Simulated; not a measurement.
# SnO (tin(ii) oxide) at wB97M-V/STO-3G

Aim: the electronic atomisation energy of SnO (tin(ii) oxide) at wB97M-V/STO-3G, from 3 runs. 

The calculation is run with an electronic-structure code.

53 further runs of the same task are left out: 19 that didn't finish, 34 set aside as unsound or not needed.

## 1. The molecule

SnO has 2 atoms, charge 0, and is taken as a singlet. SMILES: `[O]=[Sn]`. The coordinates come from a PBE0-D4/def2-TZVP relaxation.

Bond lengths: O1–Sn2 1.818 Å.

## 2. A single-point energy at wB97M-V/STO-3G

File in.yaml:

```yaml
crystal:
  periodic: [false, false, false]
  atoms:
    - {symbol: O, position_ang: [-0.000000, 0.000000, -0.007080]}
    - {symbol: Sn, position_ang: [0.000000, -0.000000, 1.810660]}
basis:
  gaussian:
    orbitals: STO-3G
hamiltonian:
  xc: {name: wB97M-V}
accuracy: high
```

The run is started by

```sh
dft run in.yaml --threads 1 --pin off --max-ram 3480MiB --events-out events.jsonl --progress --plain --runs-dir runs
```

The log of the run:

```text
Warning: RAYON_NUM_THREADS=1 ignored (pool sized by the plan → 1); use --threads N
Functional definition: wB97M-V
  name "wB97M-V"
  parameter omega = 0.3/bohr
  parameter cx = 0.15
  parameter cx01 = 1.007
  parameter cx10 = 0.259
  parameter css00 = 0.443
  parameter css04 = -1.437
  parameter css10 = -4.535
  parameter css20 = -3.390
  parameter css43 = 4.278
  parameter cos00 = 1.000
  parameter cos10 = 1.358
  parameter cos20 = 2.924
  parameter cos21 = -8.812
  parameter cos60 = -1.390
  parameter cos61 = 9.142
  parameter b = 6.0
  parameter c = 0.01
  gx(w, u) = 1 - cx + cx01*u + cx10*w
  gss(w, u) = css00 + css04*u^4 + css10*w + css20*w^2 + css43*w^4*u^3
  gos(w, u) = cos00 + cos10*w + (cos20 + cos21*u)*w^2 + (cos60 + cos61*u)*w^6
  exchange = spin_sum(e_x_unif_sr(omega)*gx(b97_w, b97_u_x)) + cx*exact_x_sr(omega) + exact_x_lr(omega)
  correlation = spin_sum(e_c_pw_mod_same_spin*gss(b97_w, b97_u_same))
      + integral(e_c_pw_mod_opposite_spin*gos(b97_w_opposite, b97_u_opposite)) + vv10(b, c)
568 factors; integrals over basis functions are off by at most 5.0e-9 eV
117 factors; integrals over basis functions are off by at most 7.4e-10 eV
mean field evaluation 1: about -164337.0304 eV, gradient 3.9e1 eV
mean field evaluation 2: about -164275.3230 eV, gradient 1.4e2 eV
mean field evaluation 4: about -164344.9286 eV, gradient 5.5e0 eV
mean field evaluation 8: about -164344.9975 eV, gradient 1.7e-1 eV
mean field evaluation 16: about -164344.9976 eV, gradient 4.2e-6 eV
mean field -164344.99759996 eV, -6039.5672647583 hartree, gradient 4.3e-8 eV, S^2 0.000000; 0 other end points of the search recorded, 0 dependent functions left out
reference -164344.99760181 eV, -6039.5672648262 hartree; 29, 29 occupied and 3, 3 virtual orbitals, 568 factors
Total energy: -164344.99760181 eV, -6039.5672648262 hartree
```

Wall time 11 s (1 thread of Arm Neoverse V2, shared host); peak memory 0.24 GiB.

## 3. The O atom at the same level

File job.yaml:

```yaml
crystal:
  periodic: [false, false, false]
  atoms:
    - {symbol: O, position_ang: [0.000000, 0.000000, 0.000000]}
basis:
  gaussian: {orbitals: STO-3G}
magnetization: {spin_polarized: true, initial_magnetization: 2}
hamiltonian: {xc: {name: wB97M-V}}
accuracy: high
```

Run the same way, it converges to -74.04146 Eh (log not shown).

## 4. The Sn atom

File in.yaml:

```yaml
crystal:
  periodic: [false, false, false]
  atoms:
    - {symbol: Sn, position_ang: [0.000000, 0.000000, 0.000000]}
basis:
  gaussian: {orbitals: STO-3G}
magnetization: {spin_polarized: true, initial_magnetization: 2}
hamiltonian: {xc: {name: wB97M-V}}
accuracy: high
```

Run the same way, it converges to -5965.29345 Eh (log not shown).

## 5. What came out

Level: wB97M-V/STO-3G.

| quantity | value |
| --- | --- |
| molecule: total energy | -6039.56726 Eh |
| O atom: total energy | -74.04146 Eh |
| O atom: ⟨S²⟩ | 2.000 |
| Sn atom: total energy | -5965.29345 Eh |
| Sn atom: ⟨S²⟩ | 2.000 |
| electronic atomisation energy | 6.323 eV |

Taking the molecule apart into free atoms costs 6.32 eV (146 kcal/mol), before zero-point energy and without spin-orbit coupling. In a minimal basis such a difference can be off by several eV, whatever the method. Relativity is left out (molecule) although the molecule holds a heavy atom. Relativity is left out (Sn atom) although the molecule holds a heavy atom.
